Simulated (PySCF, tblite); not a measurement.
# C5H10GaNO: geometry, infrared bands and NMR shifts

Aim: predict the infrared bands and NMR shifts of C5H10GaNO (`[CH3][GaH2-][N+]#C[C@H](C)C=O`).

Programs: tblite 0.8.0 and PySCF 2.14.0, with density-fitted response routines of our own. Each step states its level of theory. These are calculated values for one molecule in the gas phase, unless marked as measured. Atoms count from 0, in the outputs and in this text.

## 1. The molecule as given

18 atoms, charge 0, multiplicity 1; geometry from: force field or distance geometry start.

Bonds of the start (Å): C0–Ga1 2.00, Ga1–N2 1.89, N2–C3 1.14, C3–C4 1.48, C4–C5 1.53, C4–C6 1.49, C6–O7 1.22, C0–H8 1.11, C0–H9 1.12, C0–H10 1.10, Ga1–H11 1.61, Ga1–H12 1.59, C4–H13 1.11, C5–H14 1.12, C5–H15 1.10, C5–H16 1.11, C6–H17 1.09.

## 2. Geometry optimisation with GFN2-xTB

The job: settings as JSON, then the geometry in Å.

```
{"job": {"kind": "relax", "xc": "GFN2-xTB", "basis": "xTB"}, "charge": 0, "multiplicity": 1}
C     -2.844000    -1.282200    -1.469300
Ga    -2.223200     0.611300    -1.304900
N     -0.629400     0.632700    -0.296900
C      0.339600     0.657300     0.307700
C      1.582700     0.663500     1.106100
C      2.762900     0.250300     0.221100
C      1.451900    -0.237800     2.286400
O      1.257200    -1.433200     2.153100
H     -3.016600    -1.708900    -0.457100
H     -3.805700    -1.300000    -2.038200
H     -2.088200    -1.880700    -2.001300
H     -3.345200     1.480300    -0.543700
H     -1.947000     1.217500    -2.749500
H      1.758500     1.702000     1.455100
H      3.703100     0.282500     0.820300
H      2.620700    -0.774000    -0.167300
H      2.880400     0.960300    -0.624000
H      1.533500     0.165200     3.290800
```

On the command line:

```
$ OMP_NUM_THREADS=1 python probes_run.py task.json out
```

This one command runs all jobs of the session in turn.

The log of the run:

```text
step      E/eV     max force
  0    -650.11559    3.060
  1    -650.21075    3.604
  2    -650.37871    1.101
  3    -650.41042    1.804
  4    -650.46639    0.661
  5    -650.49102    0.423
  6    -650.50812    0.421
  7    -650.53023    0.420
  8    -650.54995    0.436
  9    -650.56626    0.334
 10    -650.57642    0.216
 11    -650.58183    0.224
 12    -650.58759    0.207
 13    -650.59421    0.223
 14    -650.59873    0.150
 15    -650.60131    0.109
 16    -650.60324    0.104
 17    -650.60533    0.136
 18    -650.60723    0.099
 19    -650.60854    0.093
 20    -650.60954    0.084
 21    -650.61078    0.109
 22    -650.61250    0.126
 23    -650.61445    0.124
 24    -650.61594    0.096
 25    -650.61675    0.058
 26    -650.61713    0.049
 27    -650.61734    0.038
 28    -650.61751    0.032
 29    -650.61769    0.041
 30    -650.61789    0.051
 31    -650.61812    0.046
 32    -650.61832    0.048
 33    -650.61847    0.028
 34    -650.61857    0.026
 35    -650.61864    0.020
 36    -650.61872    0.031
 37    -650.61880    0.028
 38    -650.61887    0.023
 39    -650.61894    0.022
 40    -650.61900    0.020
 41    -650.61907    0.024
 42    -650.61915    0.025
 43    -650.61922    0.022
 44    -650.61927    0.022
 45    -650.61931    0.021
 46    -650.61938    0.026
 47    -650.61950    0.042
 48    -650.61968    0.045
 49    -650.61986    0.037
 50    -650.62001    0.030
 51    -650.62013    0.031
 52    -650.62031    0.041
 53    -650.62068    0.070
 54    -650.62137    0.171
 55    -650.62239    0.171
 56    -650.62409    0.101
 57    -650.61784    0.982
 58    -650.62495    0.662
 59    -650.62854    0.084
 60    -650.63035    0.103
 61    -650.63121    0.610
 62    -650.63424    0.133
 63    -650.63584    0.115
 64    -650.63837    0.312
 65    -650.63953    0.240
 66    -650.64314    0.248
 67    -650.64633    0.195
 68    -650.63760    1.090
 69    -650.64952    0.165
 70    -650.65156    0.139
 71    -650.63518    1.657
 72    -650.65571    0.145
 73    -650.65778    0.093
 74    -650.63649    1.851
 75    -650.66008    0.054
 76    -650.66151    0.043
 77    -650.65551    1.224
 78    -650.66375    0.082
 79    -650.66486    0.130
 80    -650.66516    0.691
 81    -650.66710    0.188
 82    -650.66784    0.173
 83    -650.66986    0.212
 84    -650.67043    0.063
 85    -650.67070    0.052
 86    -650.67088    0.037
 87    -650.67110    0.036
 88    -650.67142    0.048
 89    -650.67166    0.079
 90    -650.67201    0.063
 91    -650.67252    0.073
 92    -650.67316    0.056
 93    -650.67390    0.064
 94    -650.67462    0.084
 95    -650.67528    0.060
 96    -650.67584    0.065
 97    -650.67640    0.061
 98    -650.67703    0.054
 99    -650.67776    0.059
100    -650.67841    0.055
101    -650.67907    0.076
102    -650.67970    0.071
103    -650.68058    0.062
104    -650.68111    0.065
105    -650.68149    0.079
106    -650.68175    0.097
107    -650.68203    0.088
108    -650.68250    0.045
109    -650.68298    0.058
110    -650.68336    0.063
111    -650.68371    0.041
112    -650.68397    0.031
113    -650.68414    0.032
114    -650.68424    0.033
115    -650.68439    0.050
116    -650.68460    0.037
117    -650.68517    0.071
118    -650.68548    0.084
119    -650.68588    0.086
120    -650.68617    0.069
121    -650.68638    0.049
122    -650.68651    0.033
123    -650.68660    0.028
124    -650.68668    0.020
125    -650.68675    0.018
126    -650.68679    0.012
127    -650.68681    0.008
```

Along the way: (not every step is listed)

```
step  energy from step 0 (eV)  largest force (eV/Å)
   0                   0.0000                3.0604
   1                  -0.0952                3.6044
   2                  -0.2631                1.1008
   3                  -0.2948                1.8043
   4                  -0.3508                0.6615
   5                  -0.3754                0.4227
   6                  -0.3925                0.4214
   7                  -0.4146                0.4200
   8                  -0.4344                0.4360
  19                  -0.4929                0.0927
  30                  -0.5023                0.0512
  41                  -0.5035                0.0240
  52                  -0.5047                0.0412
  63                  -0.5203                0.1153
  74                  -0.5209                1.8511
  85                  -0.5551                0.0518
  96                  -0.5602                0.0646
 107                  -0.5664                0.0877
 118                  -0.5699                0.0840
 122                  -0.5709                0.0328
 123                  -0.5710                0.0278
 124                  -0.5711                0.0198
 125                  -0.5712                0.0178
 126                  -0.5712                0.0123
 127                  -0.5712                0.0081
```

Close pairs (by a distance rule), those that changed most:

```
   bond  before (Å)  after (Å)  change (Å)
 Ga1–N2       1.886      2.006      +0.120
Ga1–H11       1.610      1.545      -0.065
  C3–C4       1.477      1.432      -0.046
  C4–C6       1.491      1.536      +0.046
Ga1–H12       1.591      1.546      -0.045
  C6–O7       1.218      1.189      -0.029
 C5–H14       1.115      1.087      -0.028
 C5–H16       1.110      1.087      -0.023
```

The next job starts from the end point, and lists it.

## 3. Vibrational analysis with GFN2-xTB

The job: settings as JSON, then the geometry in Å.

```
{"job": {"kind": "ir", "xc": "GFN2-xTB", "basis": "xTB"}, "charge": 0, "multiplicity": 1}
C     -2.903716    -1.272416    -1.475563
Ga    -2.337088     0.644571    -1.350770
N     -0.660035     0.553933    -0.253485
C      0.322918     0.622856     0.336503
C      1.563863     0.641401     1.049983
C      2.718014     0.212387     0.136791
C      1.455769    -0.254281     2.293675
O      2.269144    -1.070141     2.588547
H     -3.095211    -1.704736    -0.486698
H     -3.824460    -1.386121    -2.057368
H     -2.139748    -1.888979    -1.963210
H     -3.029512     1.633072    -0.386057
H     -1.633701     1.352795    -2.531079
H      1.728862     1.662725     1.421700
H      3.638386     0.190553     0.714708
H      2.534534    -0.784297    -0.257196
H      2.827394     0.906167    -0.692261
H      0.555825    -0.053172     2.900123
```

The log of the run:

```text
mode    cm-1     km/mol
  1      -9.6      6.71
  2      15.0      2.59
  3      21.0      0.07
  4      58.3      6.96
  5     103.1      0.05
  6     125.6      1.65
  7     148.0      0.78
  8     159.7      4.92
  9     167.0      2.46
 10     242.3     10.85
 11     262.2      6.84
 12     326.6     51.23
 13     477.1     18.17
 14     482.9     31.81
 15     510.2      4.20
 16     534.8     20.51
 17     559.5    183.86
 18     607.4     13.73
 19     656.6    436.43
 20     674.4    163.89
 21     742.0    357.78
 22     806.8     16.81
 23     902.0     24.42
 24     935.6     92.10
 25    1026.1      1.36
 26    1071.5      1.99
 27    1103.5     16.11
 28    1183.0     42.03
 29    1234.9     14.10
 30    1299.8      2.71
 31    1349.8     24.37
 32    1402.2      9.19
 33    1450.4      2.12
 34    1457.7      0.61
 35    1468.1      9.39
 36    1477.2      9.82
 37    1683.4    106.90
 38    1761.8    501.78
 39    1811.9    398.81
 40    2335.2     67.76
 41    2810.6     72.24
 42    2889.9      1.33
 43    2911.1     51.30
 44    2913.0     25.05
 45    2929.9     16.89
 46    3056.4      5.90
 47    3059.9      4.14
 48    3060.3      8.31
```

Which atoms move in the most intense modes:

```
cm⁻¹  km/mol                                 atoms
 560   183.9           H11 29 %, H12 27 %, H9 13 %
 657   436.4  H9 30 %, H12 18 %, H11 18 %, C0 13 %
 674   163.9            H8 29 %, H10 29 %, C0 18 %
 742   357.8                    H12 49 %, H11 48 %
 936    92.1   H14 24 %, C4 21 %, N2 10 %, C6 10 %
1683   106.9                    H12 52 %, H11 47 %
1762   501.8                    H11 52 %, H12 47 %
1812   398.8                      C6 57 %, O7 42 %
```

## 4. Nuclear shieldings: PBE0/pcSseg-1

The job, as its differences from that of step 3:

```diff
@@ -1,2 +1,2 @@
-{"job": {"kind": "ir", "xc": "GFN2-xTB", "basis": "xTB"}, "charge": 0, "multiplicity": 1}
+{"job": {"kind": "nmr", "xc": "PBE0", "basis": "pcSseg-1"}, "charge": 0, "multiplicity": 1}
 C     -2.903716    -1.272416    -1.475563
```

Method: GIAO PBE0/pcSseg-1 NMR shielding, non-relativistic, gas phase.

The log of the run:

```text
coarse grid: 68336 points
cycle   1  E = -2250.2281852582  dE =  4.025e-01  |g| = 1.271e+00  |ddm| = 3.822e+00
cycle   2  E = -2249.5447750530  dE =  6.834e-01  |g| = 2.254e+00  |ddm| = 2.677e+00
cycle   3  E = -2250.4209344383  dE = -8.762e-01  |g| = 4.722e-01  |ddm| = 2.216e+00
cycle   4  E = -2250.4571606518  dE = -3.623e-02  |g| = 1.245e-01  |ddm| = 3.426e-01
cycle   5  E = -2250.4586638043  dE = -1.503e-03  |g| = 7.463e-02  |ddm| = 1.046e-01
cycle   6  E = -2250.4597793677  dE = -1.116e-03  |g| = 9.848e-03  |ddm| = 4.635e-02
cycle   7  E = -2250.4597975590  dE = -1.819e-05  |g| = 2.655e-03  |ddm| = 8.971e-03
cycle   8  E = -2250.4597988953  dE = -1.336e-06  |g| = 8.492e-04  |ddm| = 2.262e-03
final grid: 145256 points
cycle   9  E = -2250.4597932375  dE =  2.457e-07  |g| = 1.555e-03  |ddm| = 3.242e-03
cycle  10  E = -2250.4597916998  dE =  1.538e-06  |g| = 3.232e-03  |ddm| = 3.476e-03
cycle  11  E = -2250.4597937051  dE = -2.005e-06  |g| = 3.446e-04  |ddm| = 2.357e-03
cycle  12  E = -2250.4597937299  dE = -2.479e-08  |g| = 7.416e-05  |ddm| = 2.262e-04
cycle  13  E = -2250.4597937310  dE = -1.169e-09  |g| = 1.043e-05  |ddm| = 4.714e-05
cycle  14  E = -2250.4597937311  dE = -1.455e-11  |g| = 2.865e-06  |ddm| = 1.232e-05
converged SCF energy = -2250.4597937311

GIAO shielding tensors (ppm)
atom      isotropic    diamagn.    paramagn.     s11        s22        s33       span
  0 C      197.334     252.393     -55.059    191.914    194.351    205.738     13.824
  1 Ga    1496.231    2639.115   -1142.883   1432.393   1459.171   1597.130    164.737
  2 N        5.511     339.224    -333.712   -149.294   -137.812    303.640    452.934
  3 C       58.861     272.846    -213.986    -52.392    -40.071    269.046    321.438
  4 C      147.196     253.742    -106.546    125.701    145.696    170.192     44.491
  5 C      174.071     246.637     -72.566    166.972    171.052    184.188     17.216
  6 C       -6.321     249.728    -256.049   -101.249    -10.258     92.545    193.794
  7 O     -367.819     394.618    -762.438  -1010.100   -472.309    378.950   1389.050
  8 H       31.835      32.149      -0.315     27.051     29.219     39.234     12.183
  9 H       31.929      27.560       4.368     27.003     28.101     40.681     13.678
 10 H       31.824      32.606      -0.782     26.971     29.323     39.178     12.206
 11 H       27.531      29.616      -2.085     20.807     23.813     37.974     17.167
 12 H       27.512      29.827      -2.315     20.755     23.993     37.788     17.033
 13 H       28.404      29.651      -1.247     23.752     28.243     33.218      9.467
 14 H       29.878      28.453       1.425     25.352     27.034     37.246     11.894
 15 H       30.294      30.896      -0.602     26.517     28.618     35.749      9.232
 16 H       30.222      29.472       0.749     25.810     28.732     36.123     10.313
 17 H       21.912      28.830      -6.918     19.974     20.504     25.257      5.283
```

It took 1.7 min on 1 thread of Arm Neoverse N1, shared host; peak memory 0.92 GiB.

Shifts follow as δ = σ(reference) − σ, with reference shieldings (ppm) from runs at the same level and on the same kind of geometry: ¹H TMS 31.72, ¹³C TMS 186.9, ¹⁵N NH3 267.7, ¹⁷O H2O 336.1. The references are single molecules in the gas phase, so shifts against H2O, NH3, PH3, H3PO4 or CFCl3 are not on the usual liquid scales and can be off by tens of ppm. Atoms listed in one row are averaged.

```
        atoms                               environment  σ (ppm)  δ (ppm)
           C6                  aldehyde carbonyl carbon     -6.3    193.2
           C3                     nitrilium-type carbon     58.9    128.1
           C4                    sp3 CH α to a carbonyl    147.2     39.7
           C5                             methyl carbon    174.1     12.9
           C0                methyl carbon bonded to Ga    197.3    -10.4
          H17   hydrogen on an aldehyde carbonyl carbon    21.91     9.81
          H12           hydrogen on a Ga bonded to C, N    27.51     4.21
          H11           hydrogen on a Ga bonded to C, N    27.53     4.19
          H13     hydrogen on an sp3 CH α to a carbonyl    28.40     3.31
H14, H15, H16               hydrogen on a methyl carbon    30.13     1.59
  H8, H9, H10  hydrogen on a methyl carbon bonded to Ga    31.86    -0.15
          Ga1                    Ga bonded to C, N, 2 H     1496        –
           N2          donor nitrogen of a Lewis adduct      5.5    262.2
           O7                           aldehyde oxygen   -367.8    703.9
```

Charges from the same density, by scheme (e):

```
atoms  Mulliken    IAO  Hirshfeld  ESP fit
   C0     -0.68  -0.72      -0.26    -0.68
  Ga1      0.59   0.41       0.27     0.67
   N2     -0.45  -0.12      -0.07    -0.19
   C3      0.35   0.22       0.16     0.10
   C4     -0.39  -0.20       0.00     0.30
   C5     -0.20  -0.41      -0.10    -0.40
   C6      0.32   0.28       0.16     0.39
   O7     -0.30  -0.34      -0.17    -0.40
```

Mayer bond orders: C0–Ga1 0.87, Ga1–N2 0.26, N2–C3 2.77, C3–C4 0.98, C4–C5 1.01, C4–C6 0.88, C6–O7 2.08.

Orbitals, density, ELF and potential are computed afterwards from the orbital file.

Frontier orbitals at PBE0/pcSseg-1, with the share of their density that lies nearest to each atom:

```
orbital  energy (eV)                       lies on
   HOMO        -7.13  H12 45 %; H11 35 %; Ga1 11 %
   LUMO        -2.14     C6 39 %; O7 30 %; H17 9 %
```

ELF in a plane through or near 7 of the atoms.

Values, 10 rows by 14 columns:
```
0.00 0.00 0.00 0.00 0.00 0.00 0.00 0.00 0.00 0.00 0.00 0.00 0.00 0.00
0.00 0.00 0.00 0.01 0.04 0.00 0.00 0.00 0.00 0.00 0.00 0.00 0.00 0.00
0.00 0.00 0.00 0.54 0.85 0.19 0.00 0.00 0.00 0.20 0.66 0.01 0.00 0.00
0.00 0.00 0.02 0.78 0.60 0.57 0.01 0.00 0.00 0.84 0.99 0.12 0.03 0.00
0.00 0.00 0.00 0.23 0.24 0.10 0.03 0.17 0.01 0.35 0.27 0.98 0.86 0.00
0.00 0.00 0.13 0.98 0.63 0.53 0.13 0.41 0.11 0.39 0.61 0.94 0.71 0.00
0.00 0.00 0.10 0.98 0.59 0.65 0.02 0.16 0.03 0.16 0.12 0.02 0.00 0.00
0.00 0.00 0.00 0.03 0.95 0.99 0.01 0.00 0.14 0.85 0.23 0.00 0.00 0.00
0.00 0.00 0.00 0.00 0.09 0.18 0.00 0.00 0.03 0.39 0.07 0.00 0.00 0.00
0.00 0.00 0.00 0.00 0.00 0.00 0.00 0.00 0.00 0.00 0.00 0.00 0.00 0.00
```
The map spans 14.2 Å across and 9.5 Å up, centred on the molecule. Atoms in the plane (x, y in Å): C0 (3.4, 0.5), C5 (-2.5, -0.9), O7 (-3.0, 1.9), H8 (3.2, 1.6), H9 (4.5, 0.4), H14 (-3.6, -0.7), H16 (-2.3, -1.9).

On the surface of density 0.002 e/bohr³ the electrostatic potential runs from -1.23 to 2.25 V.

## 5. Summary of results

| quantity | value |
| --- | --- |
| strongest single infrared mode (GFN2-xTB) | 1762 cm⁻¹, 502 km/mol |
| zero-point energy (GFN2-xTB) | 80.4 kcal/mol |
| ¹³C shifts against TMS (PBE0/pcSseg-1) | 193.2, 128.1, 39.7, 12.9, -10.4 ppm |
| ¹H shifts against TMS (PBE0/pcSseg-1, means over atoms taken as alike) | 9.81, 4.21, 4.19, 3.31, 1.59, -0.15 ppm |
| ¹⁵N shifts against NH3 (PBE0/pcSseg-1) | 262.2 ppm |
| ¹⁷O shifts against H2O (PBE0/pcSseg-1) | 703.9 ppm |
| shieldings of Ga (PBE0/pcSseg-1) | Ga1 1496.2 ppm |
| surface potential, least and greatest | -1.23 V and 2.25 V |

Over 127 steps the energy fell by 0.571 eV; of the close pairs, Ga1–N2 changed most, 1.886 to 2.006 Å. The lowest mode is slightly imaginary (10i cm⁻¹), a soft motion within the noise of the Hessian, so the minimum is not strictly shown. The strongest single mode, at 1762 cm⁻¹, moves mainly H11 and H12. GFN2-xTB is a fitted tight-binding method: band positions and strengths are rough. Its intensities can rank the bands wrongly. C6 (aldehyde carbonyl carbon) lies farthest downfield among carbon, at 193.2 ppm; low-lying n→π* states of the double bond to the heteroatom give a large paramagnetic term (-256 ppm). The most deshielded hydrogen is H17 (hydrogen on an aldehyde carbonyl carbon), at 9.81 ppm: the C=O anisotropy and electron withdrawal place aldehyde protons far downfield. At PBE0/pcSseg-1: Shielding is most anisotropic at O7 (span 1389 ppm, paramagnetic term -762 ppm). By nearest atom (PBE0/pcSseg-1), the HOMO sits on H12 45 %; H11 35 % and the LUMO on C6 39 %; O7 30 %. Spin-orbit coupling is left out, which matters for shieldings and couplings at and beside the heavy atoms.
